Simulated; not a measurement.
# Sc2InN3: from a guess to a relaxed structure, part 2 of 4

Where does this trial cell of Sc2InN3 go when cell and atoms are let free?

DFT PBE, scalar-relativistic, plane waves, PAW. The steps go on from the part before.

## 4. Rough relaxation on the coarse mesh

Contents of input.yaml:

```yaml
crystal:
  lattice:
    - [4.74381858, 0.0, 0.0]
    - [0.0, 4.74381858, 0.0]
    - [0.0, 0.0, 4.93049175]
  atoms:
    - { symbol: Sc, position: [0.0, 0.0, 0.5] }
    - { symbol: Sc, position: [0.0, 0.0, 0.0] }
    - { symbol: In, position: [0.5, 0.5, 0.5] }
    - { symbol: "N", position: [0.5, 0.0, 0.0] }
    - { symbol: "N", position: [0.0, 0.5, 0.0] }
    - { symbol: "N", position: [0.5, 0.5, 0.0] }
basis:
  ecutwfc: 420
kpoints:
  mp_grid: { grid: [4, 4, 4] }
hamiltonian:
  xc: pbe
scf:
  occupations: { method: gaussian, width: 0.1 }
  lower_state_search: "off"
output:
  forces: true
  stress: true
  eigenvalues: true
relax:
  adjacent_minimum: "off"
  f_tol: 0.04
  max_steps: 70
  cell: { stress_tol: 0.4 }
```

The run is started by

```
> dft run input.yaml --threads 1 --pin off --max-ram 2560MiB --backend cpu --events-out ev --progress --plain --runs-dir out
```

Standard output:

```text
Warning: RAYON_NUM_THREADS=1 ignored (pool sized by the plan → 1); use --threads N
Engine: dft, aarch64-unknown-linux-gnu
Pseudopotentials: kind: paw
Pseudopotential: Sc, paw, valence charge 11, recommended cutoff 420 eV (normal), Sc.paw
Pseudopotential: In, paw, valence charge 13, recommended cutoff 420 eV (normal), In.paw
Pseudopotential: N, paw, valence charge 5, recommended cutoff 420 eV (normal), N.paw
Functional definition: PBE
  parameter kappa = 0.804
  parameter beta = 0.06672455060314922
  exchange = pbe_x(kappa = kappa, mu = beta*pi^2/3)
  correlation = pbe_c(beta = beta)
Crystal: 6 atoms, lattice volume = 110.955 Å³
Basis set: ecut = 420 eV, 2161 PW (Γ), exchange–correlation on 64×64×72 points (8 copies of the dense FFT grid, shifted against one another)
Bands: 31, of which v1, the nominal top of the filled ones, is band 25 counted from 1 (24 counted from 0)
Symmetry: 16 space group operations
Space group: P4/mmm (ITA 123), of the structure as read, at distance tolerance 4.8e-5 Å
k-points: 18 of 64
Non-local potential: Sc, projectors of the file, l = 0: 3, l = 1: 2, l = 2: 3, l = 3: 1
Non-local potential: In, projectors of the file, l = 0: 2, l = 1: 2, l = 2: 2, l = 3: 2
Non-local potential: N, projectors of the file, l = 0: 2, l = 1: 2, l = 2: 1
PAW form: soft (Blöchl's): semilocal exchange-correlation on the pseudo side does not see the compensation charge
PAW one-centre angular grid: Sc, 590 points (default); XC on 64 Gauss nodes
PAW one-centre angular grid: In, 590 points (default); XC on 64 Gauss nodes
PAW one-centre angular grid: N, 110 points (default); XC on 64 Gauss nodes
Initial density: superposition of atomic densities (neutral atoms: chi_scale 0, normalization atom), corrected by the library's trained network
Initial wavefunctions: pseudopotential atomic-orbital guess
Functional: x = pbe(κ = 0.804, μ = 0.2195149727645171), c = pbe(β = 0.06672455060314922)
SCF iter   1: F=—  HF=-11012.442711 eV  |F-HF|=—  |Δ(HF+E_count)|=         —  Δρ=1.37e-2  dr2=3.90e-1  ethr=1.77e-3  ⟨swp⟩=4.9  Hψ=2234  notcnv=0
preconditioner: auto → Kerker (q_TF=auto, 2.389 Å⁻¹)  [metal: Δε(μ)=0.071 eV  Ē_g=8.448 eV  σ=0.100 eV  W_gap=0.36  n_scr=26 (ndim 8)  ℏωp=20.6 eV  f_vac=0.000  D(μ)=3.66/eV (n_scr^D=26)]
SCF iter   2: F=—  HF=-11012.389637 eV  |F-HF|=—  |Δ(HF+E_count)|=   5.31e-2  Δρ=7.87e-3  dr2=1.42e-1  ethr=7.81e-4  ⟨swp⟩=1.6  Hψ=716  notcnv=0  defer=2
SCF iter   3: F=—  HF=-11012.360064 eV  |F-HF|=—  |Δ(HF+E_count)|=   2.96e-2  Δρ=2.03e-3  dr2=4.19e-3  ethr=2.84e-4  ⟨swp⟩=2.0  Hψ=753  notcnv=0  defer=2
SCF iter   4: F=—  HF=-11012.359466 eV  |F-HF|=—  |Δ(HF+E_count)|=   5.98e-4  Δρ=7.58e-4  dr2=1.37e-3  ethr=8.38e-6  ⟨swp⟩=1.9  Hψ=866  notcnv=0  defer=2
SCF iter   5: F=—  HF=-11012.359283 eV  |F-HF|=—  |Δ(HF+E_count)|=   1.82e-4  Δρ=2.67e-4  dr2=1.23e-4  ethr=2.75e-6  ⟨swp⟩=2.2  Hψ=750  notcnv=0  defer=2
SCF iter   6: F=—  HF=-11012.359281 eV  |F-HF|=—  |Δ(HF+E_count)|=   2.42e-6  Δρ=9.41e-5  dr2=1.21e-5  ethr=2.46e-7  ⟨swp⟩=2.0  Hψ=698  notcnv=0  defer=2
SCF iter   7: F=—  HF=-11012.359315 eV  |F-HF|=—  |Δ(HF+E_count)|=   3.43e-5  Δρ=4.48e-5  dr2=3.30e-6  ethr=2.43e-8  ⟨swp⟩=2.0  Hψ=922  notcnv=0  defer=11
SCF iter   8: F=—  HF=-11012.359315 eV  |F-HF|=—  |Δ(HF+E_count)|=   4.94e-8  Δρ=1.16e-5  dr2=1.86e-7  ethr=6.61e-9  ⟨swp⟩=1.1  Hψ=547  notcnv=0  defer=11
SCF iter   9: F=-11012.359315 eV  HF=-11012.359315 eV  |F-HF|=5.68e-10  |Δ(HF+E_count)|=   4.99e-8  Δρ=2.81e-6  dr2=1.07e-8  ethr=2.00e-10  ⟨swp⟩=6.4  Hψ=1815  notcnv=0
SCF 1 converged in 9 iterations: F = -11012.359315 eV  dr2 = 1.07e-8
relax step   1: F+E_penalty+E_count = -11012.35931535 eV  Δ(F+E_penalty+E_count) = +0.000e0 eV  max|allowed force component| = 1.012e-29 eV/Å  Δτ_max = 0.0000 Å  P = -9.854 GPa  Ω = 110.955 Å³  (9 SCF iters, dr2 threshold 1.00e-7 eV, accepted)
Crystal: 6 atoms, lattice volume = 100.720 Å³
Basis set: ecut = 420 eV, 1977 PW (Γ), exchange–correlation on 64×64×72 points (8 copies of the dense FFT grid, shifted against one another)
Initial density: handed on by an earlier stage of this run
Initial wavefunctions: those handed on with the density
SCF iter   1: F=—  HF=-11013.554061 eV  |F-HF|=—  |Δ(HF+E_count)|=         —  Δρ=4.58e-2  dr2=5.44e0  ethr=3.10e-3  ⟨swp⟩=9.8  Hψ=2452  notcnv=0
preconditioner: auto → Kerker (q_TF=auto, 2.428 Å⁻¹)  [metal: Δε(μ)=0.060 eV  Ē_g=8.595 eV  σ=0.100 eV  W_gap=0.33  n_scr=26 (ndim 8)  ℏωp=21.6 eV  f_vac=0.000  D(μ)=7.02/eV (n_scr^D=80)]
SCF iter   2: F=—  HF=-11013.252345 eV  |F-HF|=—  |Δ(HF+E_count)|=   3.02e-1  Δρ=1.05e-2  dr2=3.29e-1  ethr=3.10e-3  ⟨swp⟩=1.8  Hψ=734  notcnv=0  defer=1
SCF iter   3: F=—  HF=-11013.231506 eV  |F-HF|=—  |Δ(HF+E_count)|=   2.08e-2  Δρ=7.86e-3  dr2=6.28e-2  ethr=6.58e-4  ⟨swp⟩=1.7  Hψ=608  notcnv=0  defer=10
SCF iter   4: F=—  HF=-11013.235732 eV  |F-HF|=—  |Δ(HF+E_count)|=   4.23e-3  Δρ=1.08e-2  dr2=2.13e-1  ethr=1.26e-4  ⟨swp⟩=2.1  Hψ=761  notcnv=0  defer=10  recentre
SCF iter   5: F=—  HF=-11013.226832 eV  |F-HF|=—  |Δ(HF+E_count)|=   8.90e-3  Δρ=1.91e-3  dr2=3.63e-3  ethr=1.26e-4  ⟨swp⟩=1.8  Hψ=600  notcnv=0  defer=9
SCF iter   6: F=—  HF=-11013.226536 eV  |F-HF|=—  |Δ(HF+E_count)|=   2.96e-4  Δρ=3.25e-4  dr2=3.02e-4  ethr=7.25e-6  ⟨swp⟩=1.4  Hψ=608  notcnv=0  defer=9
SCF iter   7: F=—  HF=-11013.226718 eV  |F-HF|=—  |Δ(HF+E_count)|=   1.82e-4  Δρ=3.02e-4  dr2=1.51e-4  ethr=6.05e-7  ⟨swp⟩=1.4  Hψ=572  notcnv=0  defer=11
SCF iter   8: F=—  HF=-11013.226715 eV  |F-HF|=—  |Δ(HF+E_count)|=   2.93e-6  Δρ=1.65e-4  dr2=4.33e-5  ethr=3.01e-7  ⟨swp⟩=1.0  Hψ=546  notcnv=0  defer=11
SCF iter   9: F=—  HF=-11013.226714 eV  |F-HF|=—  |Δ(HF+E_count)|=   1.19e-6  Δρ=6.61e-5  dr2=7.26e-6  ethr=8.65e-8  ⟨swp⟩=1.0  Hψ=546  notcnv=0  defer=11
SCF iter  10: F=-11013.226714 eV  HF=-11013.226714 eV  |F-HF|=8.76e-8  |Δ(HF+E_count)|=   2.50e-7  Δρ=8.12e-6  dr2=1.04e-7  ethr=1.20e-9  ⟨swp⟩=5.2  Hψ=2012  notcnv=0
SCF 2 converged in 10 iterations: F = -11013.226714 eV  dr2 = 1.04e-7
relax step   2: F+E_penalty+E_count = -11013.22671369 eV  Δ(F+E_penalty+E_count) = -8.674e-1 eV  max|allowed force component| = 2.491e-29 eV/Å  Δτ_max = 0.0000 Å  P = -5.058 GPa  Ω = 100.720 Å³  energy of the carried Pulay correction = +1.733e-2 eV  (10 SCF iters, dr2 threshold 6.00e-7 eV, accepted)
Crystal: 6 atoms, lattice volume = 92.963 Å³
Basis set: ecut = 420 eV, 1793 PW (Γ), exchange–correlation on 64×64×72 points (8 copies of the dense FFT grid, shifted against one another)
SCF iter   1: F=—  HF=-11014.174834 eV  |F-HF|=—  |Δ(HF+E_count)|=         —  Δρ=4.91e-2  dr2=5.82e0  ethr=3.10e-3  ⟨swp⟩=9.8  Hψ=2744  notcnv=0
preconditioner: auto → Kerker (q_TF=auto, 2.460 Å⁻¹)  [metal: Δε(μ)=0.012 eV  Ē_g=8.841 eV  σ=0.100 eV  W_gap=0.07  n_scr=26 (ndim 8)  ℏωp=22.5 eV  f_vac=0.000  D(μ)=10.42/eV (n_scr^D=138)]
SCF iter   2: F=—  HF=-11013.775651 eV  |F-HF|=—  |Δ(HF+E_count)|=   3.99e-1  Δρ=1.62e-2  dr2=6.80e-1  ethr=3.10e-3  ⟨swp⟩=1.9  Hψ=763  notcnv=0  defer=1
SCF iter   3: F=—  HF=-11013.729954 eV  |F-HF|=—  |Δ(HF+E_count)|=   4.57e-2  Δρ=1.80e-2  dr2=4.13e-1  ethr=1.36e-3  ⟨swp⟩=1.8  Hψ=661  notcnv=0  defer=8
SCF iter   4: F=—  HF=-11013.718814 eV  |F-HF|=—  |Δ(HF+E_count)|=   1.11e-2  Δρ=1.14e-2  dr2=1.32e-1  ethr=8.27e-4  ⟨swp⟩=1.8  Hψ=673  notcnv=0  defer=8
SCF iter   5: F=—  HF=-11013.717128 eV  |F-HF|=—  |Δ(HF+E_count)|=   1.69e-3  Δρ=9.30e-3  dr2=9.87e-2  ethr=2.65e-4  ⟨swp⟩=1.1  Hψ=639  notcnv=0  defer=8
SCF iter   6: F=—  HF=-11013.713662 eV  |F-HF|=—  |Δ(HF+E_count)|=   3.47e-3  Δρ=5.86e-3  dr2=4.84e-2  ethr=1.97e-4  ⟨swp⟩=1.0  Hψ=547  notcnv=0  defer=8
SCF iter   7: F=—  HF=-11013.711630 eV  |F-HF|=—  |Δ(HF+E_count)|=   2.03e-3  Δρ=4.61e-4  dr2=2.14e-4  ethr=9.68e-5  ⟨swp⟩=1.0  Hψ=547  notcnv=0  defer=8
SCF iter   8: F=—  HF=-11013.711715 eV  |F-HF|=—  |Δ(HF+E_count)|=   8.52e-5  Δρ=3.64e-4  dr2=2.02e-4  ethr=4.29e-7  ⟨swp⟩=1.8  Hψ=616  notcnv=0  defer=8
SCF iter   9: F=—  HF=-11013.711710 eV  |F-HF|=—  |Δ(HF+E_count)|=   5.08e-6  Δρ=1.73e-4  dr2=4.62e-5  ethr=4.04e-7  ⟨swp⟩=1.0  Hψ=547  notcnv=0  defer=8
SCF iter  10: F=—  HF=-11013.711709 eV  |F-HF|=—  |Δ(HF+E_count)|=   1.60e-6  Δρ=4.14e-5  dr2=2.46e-6  ethr=9.25e-8  ⟨swp⟩=1.0  Hψ=547  notcnv=0  defer=8
SCF iter  11: F=-11013.711708 eV  HF=-11013.711708 eV  |F-HF|=8.19e-8  |Δ(HF+E_count)|=   9.05e-8  Δρ=7.77e-6  dr2=9.18e-8  ethr=1.20e-9  ⟨swp⟩=6.1  Hψ=1664  notcnv=0
SCF 3 converged in 11 iterations: F = -11013.711708 eV  dr2 = 9.18e-8
relax step   3: F+E_penalty+E_count = -11013.71170836 eV  Δ(F+E_penalty+E_count) = -4.850e-1 eV  max|allowed force component| = 4.069e-29 eV/Å  Δτ_max = 0.0000 Å  P = +2.739 GPa  Ω = 92.963 Å³  energy of the carried Pulay correction = +3.171e-2 eV  (11 SCF iters, dr2 threshold 6.00e-7 eV, accepted)
[... 13 lines left out ...]
relax step   4: F+E_penalty+E_count = -11013.87381807 eV  Δ(F+E_penalty+E_count) = -1.621e-1 eV  max|allowed force component| = 1.578e-30 eV/Å  Δτ_max = 0.0000 Å  P = +2.034 GPa  Ω = 95.270 Å³  energy of the carried Pulay correction = +2.754e-2 eV  (8 SCF iters, dr2 threshold 6.00e-7 eV, accepted)
[... 12 lines left out ...]
relax step   5: F+E_penalty+E_count = -11013.92403458 eV  Δ(F+E_penalty+E_count) = -5.022e-2 eV  max|allowed force component| = 7.705e-29 eV/Å  Δτ_max = 0.0000 Å  P = -0.060 GPa  Ω = 99.033 Å³  energy of the carried Pulay correction = +2.082e-2 eV  (7 SCF iters, dr2 threshold 6.00e-7 eV, accepted)
[... 12 lines left out ...]
relax step   6: F+E_penalty+E_count = -11013.94661502 eV  Δ(F+E_penalty+E_count) = -2.258e-2 eV  max|allowed force component| = 1.622e-28 eV/Å  Δτ_max = 0.0000 Å  P = +0.141 GPa  Ω = 99.033 Å³  stress off target by 1.13e0 GPa  SCF on the basis re-selected at this cell (its energy is not comparable with the rows above)  (7 SCF iters)
[... 13 lines left out ...]
relax step   7: F+E_penalty+E_count = -11013.95130737 eV  Δ(F+E_penalty+E_count) = -4.692e-3 eV  max|allowed force component| = 1.413e-29 eV/Å  Δτ_max = 0.0000 Å  P = +0.382 GPa  Ω = 99.508 Å³  energy of the carried Pulay correction = -9.763e-4 eV  (7 SCF iters, dr2 threshold 6.00e-7 eV, accepted)
[... 11 lines left out ...]
relax step   8: F+E_penalty+E_count = -11013.95089207 eV  Δ(F+E_penalty+E_count) = +4.153e-4 eV  max|allowed force component| = 4.243e-28 eV/Å  Δτ_max = 0.0000 Å  P = -0.050 GPa  Ω = 100.332 Å³  energy of the carried Pulay correction = -2.502e-3 eV  (6 SCF iters, dr2 threshold 5.38e-7 eV, accepted)
iter 1 solved again at ethr=7.86e-8 eV; its pass at ethr=3.10e-3 eV (dr2=3.93e-5 eV) is discarded
SCF iter   1: F=—  HF=-11013.953880 eV  |F-HF|=—  |Δ(HF+E_count)|=         —  Δρ=1.07e-4  dr2=4.00e-6  ethr=7.86e-8  ⟨swp⟩=3.2  Hψ=3500  notcnv=0
preconditioner: auto → Kerker (q_TF=auto, 2.429 Å⁻¹)  [metal: Δε(μ)=0.016 eV  Ē_g=8.866 eV  σ=0.100 eV  W_gap=0.09  n_scr=28 (ndim 8)  ℏωp=21.6 eV  f_vac=0.000  D(μ)=13.65/eV (n_scr^D=220)]
SCF iter   2: F=—  HF=-11013.953843 eV  |F-HF|=—  |Δ(HF+E_count)|=   3.71e-5  Δρ=5.42e-5  dr2=5.30e-7  ethr=8.01e-9  ⟨swp⟩=2.0  Hψ=985  notcnv=0
SCF iter   3: F=—  HF=-11013.953846 eV  |F-HF|=—  |Δ(HF+E_count)|=   2.59e-6  Δρ=1.03e-5  dr2=5.12e-8  ethr=1.06e-9  ⟨swp⟩=2.0  Hψ=855  notcnv=0
SCF iter   4: F=—  HF=-11013.953846 eV  |F-HF|=—  |Δ(HF+E_count)|=   6.96e-8  Δρ=2.38e-6  dr2=4.53e-9  ethr=1.02e-10  ⟨swp⟩=2.1  Hψ=778  notcnv=0
iter 5 did not close the SCF: its close was put off for the readings that it lacked (scf_convergence_deferred on its scf_iter line)
SCF iter   5: F=-11013.953846 eV  HF=-11013.953846 eV  |F-HF|=9.17e-10  |Δ(HF+E_count)|=   1.14e-9  Δρ=9.94e-7  dr2=1.33e-9  ethr=9.07e-12  ⟨swp⟩=1.9  Hψ=658  notcnv=0
SCF iter   6: F=-11013.953846 eV  HF=-11013.953846 eV  |F-HF|=1.53e-10  |Δ(HF+E_count)|=  2.91e-11  Δρ=3.96e-7  dr2=2.24e-10  ethr=2.66e-12  ⟨swp⟩=2.1  Hψ=1621  notcnv=0
SCF 9 converged in 6 iterations: F = -11013.953846 eV  dr2 = 2.24e-10
relax step   9: F+E_penalty+E_count = -11013.95384561 eV  Δ(F+E_penalty+E_count) = -2.954e-3 eV  max|allowed force component| = 4.250e-28 eV/Å  Δτ_max = 0.0000 Å  P = -0.012 GPa  Ω = 100.332 Å³  stress off target by 1.04e-1 GPa  SCF on the basis re-selected at this cell (its energy is not comparable with the rows above)  (6 SCF iters)
basis re-selected at this cell: Δ(F+E_penalty+E_count) = -2.954e-3 eV, ΔP = +0.038 GPa vs the last step (what re-selecting the basis moved, of the pressure what is left beyond the Pulay correction that the steps carried, after the strain that the cell walked since its last selection, with what the two solves' SCF thresholds leave and, on support functions, any second-order correction that the steps lacked; it is no measure of the basis error at this ecutwfc). This SCF's stress stands 1.04e-1 GPa from its target on what of the cell is left free (relax.cell.stress_tol is 4.00e-1 GPa) and its largest allowed force component is 4.25e-28 eV/Å (relax.f_tol is 4.00e-2 eV/Å): within both
SCF converged after 6 iterations
Free energy (F): -11013.953846 eV
Harris-Foulkes:  -11013.953846 eV  (|F-HF|=1.53e-10)
Internal energy: -11013.885611 eV  (E = F + TS)
E sigma→0 (E₀):  -11013.919729 eV
Entropy (-TS):   -0.068234 eV (-11.372 meV/atom)
Fermi energy:    8.414927 eV
--- Per-component energies (eV) ---
  E_band       = -368.379082
  E_kinetic    = 1133.796822
  E_local      = -3381.178226  (includes V_loc(G=0)·N_el)
  E_nonlocal   = 673.585683
  E_hartree    = 1184.504079
  E_xc         = -599.471226
  E_vxc        = -579.973906  (∫ρ·V_xc dr)
  E_paw        = -6440.796370  (= ΣΔE_a)
  E_vpaw       = -583.618051  (= ΣTr[D̂ρ^β])
  E_aug_tail   = 0.000294  (compensation charges beyond the density's cutoff)
  E_ewald      = -3584.326666
  E_smearing   = -0.068234  (= −TS)
  E_closure    = -0.000000  (closes the sum)
  Σ components = -11013.953846   (vs F -11013.953846, Δ=0.00e0)
--- Forces (eV/Å), atoms counted from 1 ---
  atom   1  Sc    -0.00000000     0.00000000     0.00000000
  atom   2  Sc     0.00000000     0.00000000     0.00000000
  atom   3  In    -0.00000000    -0.00000000     0.00000000
  atom   4  N      0.00000000    -0.00000000    -0.00000000
  atom   5  N      0.00000000     0.00000000     0.00000000
  atom   6  N      0.00000000    -0.00000000    -0.00000000
  max |Σ_I F_I| component: 9.90e-28 eV/Å
--- Stress (GPa, compression-positive) ---
       -0.070393       0.000000      -0.000000
        0.000000      -0.070393      -0.000000
       -0.000000      -0.000000       0.104375
  P = ⅓ Tr σ = -0.0121 GPa (-0.121 kbar)
--- Band table (eV; the first three rows and the last of 18) ---
  k-point 0: bands = ["-41.6202", "-39.5784", "-20.3966", "-20.2549", "-20.2549", "-18.4578", "-18.2137", "-18.2137", "-6.9531", "-5.9026", "-5.8520", "-5.7448", "-5.7448", "-5.7158", "-4.0084", "-1.5629", "2.6116", "3.6383", "3.6383", "4.2990", "7.7090", "7.8753", "8.0623", "8.0623", "8.7848", "8.8795", "9.1449", "9.1449", "9.9336", "11.1929", "11.1929"]
  k-point 1: bands = ["-41.6196", "-39.5794", "-20.3610", "-20.2544", "-20.2544", "-18.5027", "-18.2144", "-18.2144", "-6.9158", "-5.9026", "-5.8504", "-5.7458", "-5.7456", "-5.7456", "-4.0098", "-1.5725", "2.0373", "3.6546", "3.6546", "5.4030", "7.4790", "8.0225", "8.0225", "8.1179", "8.8674", "9.2019", "9.4123", "9.4123", "9.9554", "10.7902", "10.7902"]
  k-point 2: bands = ["-41.6191", "-39.5803", "-20.3236", "-20.2540", "-20.2540", "-18.5492", "-18.2151", "-18.2151", "-6.8759", "-5.9026", "-5.8489", "-5.7784", "-5.7464", "-5.7464", "-4.0112", "-1.5822", "1.6887", "3.6709", "3.6709", "6.5653", "7.3125", "7.9909", "7.9909", "8.5370", "8.7104", "9.4640", "9.9781", "10.0369", "10.0369", "10.0647", "10.0647"]
  k-point 17: bands = ["-41.6179", "-39.5782", "-20.3213", "-20.2673", "-20.2673", "-18.5432", "-18.2766", "-18.2766", "-5.9181", "-5.7724", "-5.7724", "-5.7664", "-5.7499", "-5.1031", "-3.9992", "-3.9992", "3.5444", "4.9683", "5.5520", "5.5520", "5.7591", "7.8681", "7.8955", "8.2121", "8.2121", "8.5382", "9.2865", "9.3121", "9.3121", "9.4567", "9.4567"]
--- Relaxed structure (7 steps of the walk, 7 accepted, 2 SCFs on fresh bases) ---
  F+E_penalty+E_count = -11013.95384561 eV   max|allowed force component| = 4.250e-28 eV/Å   (the final SCF, on the basis selected at the relaxed cell)
  cell:  # Å, volume = 100.3317 Å³
    - [4.2191948388168425, 2.6380686273412966e-33, 0.0]
    - [2.6380686273412966e-33, 4.2191948388168425, 0.0]
    - [0.0, 0.0, 5.6361029644459215]
  atoms:
    - { symbol: Sc, position: [1.8423968511225915e-35, 8.089473071969632e-38, 0.5000000000000001] }
    - { symbol: Sc, position: [-2.2630701004452858e-35, -1.0886974959461886e-36, 0.0] }
    - { symbol: In, position: [0.5, 0.5, 0.5000000000000001] }
    - { symbol: N, position: [0.5, 1.8647087226076606e-36, 0.0] }
    - { symbol: N, position: [-3.280764014622571e-35, 0.5, 0.0] }
    - { symbol: N, position: [0.5, 0.5, 0.0] }
```

Wall time 36 s (1 thread of Arm Neoverse V2, shared host); peak memory 0.39 GiB.

Step by step:

| step | energy from step 1 (eV/cell) | largest force component (eV/Å) | pressure (GPa) | volume (Å³) |
| --- | --- | --- | --- | --- |
| 1 | 0.0000 | 0.0000 | -9.85 | 110.95 |
| 2 | -0.8674 | 0.0000 | -5.06 | 100.72 |
| 3 | -1.3524 | 0.0000 | 2.74 | 92.96 |
| 4 | -1.5145 | 0.0000 | 2.03 | 95.27 |
| 5 | -1.5647 | 0.0000 | -0.06 | 99.03 |
| 6 | -1.5873 | 0.0000 | 0.14 | 99.03 |
| 7 | -1.5920 | 0.0000 | 0.38 | 99.51 |
| 8 | -1.5916 | 0.0000 | -0.05 | 100.33 |
| 9 | -1.5945 | 0.0000 | -0.01 | 100.33 |

Step 1 is the start. Steps 6, 9 each repeat the geometry before them on a plane-wave basis chosen anew, so the energy can jump there without any move.

|  | before | after | change |
| --- | --- | --- | --- |
| a (Å) | 4.744 | 4.219 | -11.1 % |
| b (Å) | 4.744 | 4.219 | -11.1 % |
| c (Å) | 4.930 | 5.636 | +14.3 % |
| volume (Å³/atom) | 18.49 | 16.72 | -9.6 % |
| shortest distance (Å) | 2.372 | 2.110 | -11.1 % |
| space group (0.01 Å) | P4/mmm | P4/mmm | same |

The run keeps the 16 symmetry operations of the start, so it could not have lowered the symmetry.

## 5. Spin check on a coarse mesh

Contents of input.yaml:

```yaml
crystal:
  lattice:
    - [4.2191948388, 0.0, 0.0]
    - [0.0, 4.2191948388, 0.0]
    - [0.0, 0.0, 5.6361029644]
  atoms:
    - { symbol: Sc, position: [0.0, 0.0, 0.5] }
    - { symbol: Sc, position: [0.0, 0.0, 0.0] }
    - { symbol: In, position: [0.5, 0.5, 0.5] }
    - { symbol: "N", position: [0.5, 0.0, 0.0], spin: 1.0 }
    - { symbol: "N", position: [0.0, 0.5, 0.0], spin: 1.0 }
    - { symbol: "N", position: [0.5, 0.5, 0.0], spin: 1.0 }
basis:
  ecutwfc: 420
kpoints:
  mp_grid: { grid: [4, 4, 4] }
hamiltonian:
  xc: pbe
scf:
  occupations: { method: gaussian, width: 0.1 }
  lower_state_search: "off"
output:
  forces: true
  stress: true
  eigenvalues: true
  populations: true
magnetization:
  spin_polarized: true
```

The run is started by

```
> dft run input.yaml --threads 1 --pin off --max-ram 2560MiB --backend cpu --events-out ev --progress --plain --runs-dir out
```

Standard output, shortened:

```text
[...]
SCF converged after 29 iterations
Magnetization: 0.3980 μB (25.1990 up, 24.8010 down)
Absolute magnetization: 2.7348 μB (∫|ρ↑−ρ↓|, with the PAW one-centre terms)
Spin contamination: 1.1201 ħ² per cell (⟨S²⟩ above its minimum at these occupations)
[...]
        0.000000       0.297178       0.000000
        0.000000       0.000000       2.207556
  P = ⅓ Tr σ = 0.9340 GPa (9.340 kbar)
--- Band table (eV; the first three rows and the last of 36) ---
[...]
--- Löwdin populations: 6 sites ---
  site symbol       q [e]    m [muB]
     0     Sc     10.2596    -0.7624
     1     Sc     10.1057    -0.2586
     2     In     13.2243    -0.1801
     3      N      5.5366     0.2563
     4      N      5.5366     0.2563
     5      N      5.1860     1.0984
  spilling = 0.003026 (of n_electrons = 50.000000)
```

Wall time 21 s (1 thread of Arm Neoverse V2, shared host); peak memory 0.41 GiB.

Per atom:

| atom | moment in the atom's sphere (μB) | Löwdin electrons |
| --- | --- | --- |
| Sc1 | -0.54 | 10.26 |
| Sc2 | -0.10 | 10.11 |
| In3 | -0.04 | 13.22 |
| N4 | 0.21 | 5.54 |
| N5 | 0.21 | 5.54 |
| N6 | 0.91 | 5.19 |

The Löwdin counts miss 0.15 of the 50 electrons, which the atomic orbitals do not span, so they are no charges.

The same cell is solved with trial moments on N. The largest site moment that stays is 0.91 μB and the cell's total 0.40 μB. The workflow keeps spin only above 0.25 μB on a site, so spin is kept from here on.

(Part 2 of 4 ends here.)
